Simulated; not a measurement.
# TlI: the cost of one run

Program: an electronic-structure code. Level of theory: DFT PBE, scalar-relativistic, plane waves, PAW. These are calculated values, not measurements.

## (1) Starting point

The structure is hexagonal, space group P-6m2 (No. 187). The conventional cell has a = 4.205 Å, b = 4.205 Å, c = 6.722 Å, α = 90.00°, β = 90.00°, γ = 120.00°. Around Tl (site symmetry -6m2) lie 6 I at 4.15 Å and 6 Tl at 4.21 Å. I (site symmetry -6m2) is surrounded by 6 Tl at 4.15 Å and 6 I at 4.21 Å.

Coordinates:

```xyz
2
Lattice="4.2051 0.0000 0.0000 -2.1026 3.6418 0.0000 0.0000 0.0000 6.7217" Properties=species:S:1:pos:R:3 pbc="T T T"
Tl    2.1026    1.2139    0.0000
I     0.0000    0.0000    3.3608
```

The cell is invented: species swapped into a database cell of PrY (P-6m2, No. 187), with Tl on the Pr sites and I on the Y sites. The dimensions are guesses.

## (2) Probe: one point on a coarse mesh

Contents of input.yaml:

```yaml
crystal:
  lattice:
    - [4.20513555, 0.0, 0.0]
    - [-2.10256777, 3.64175421, 0.0]
    - [0.0, 0.0, 6.7216586]
  atoms:
    - { symbol: Tl, position: [0.66666667, 0.33333333, 0.0] }
    - { symbol: I, position: [0.0, 0.0, 0.5] }
basis:
  ecutwfc: 420
kpoints:
  mp_grid: { grid: [6, 6, 4] }
hamiltonian:
  xc: pbe
scf:
  occupations: { method: gaussian, width: 0.1 }
  lower_state_search: "off"
output:
  forces: true
  stress: true
  eigenvalues: true
```

Started as:

```console
dft run input.yaml --threads 1 --pin off --max-ram 2560MiB --backend cpu --events-out ev --progress --plain --runs-dir out
```

Q: Estimate wall time and peak memory on 1 thread of Arm Neoverse V1, shared host.

About 3.6 s, with a peak of 0.36 GiB.
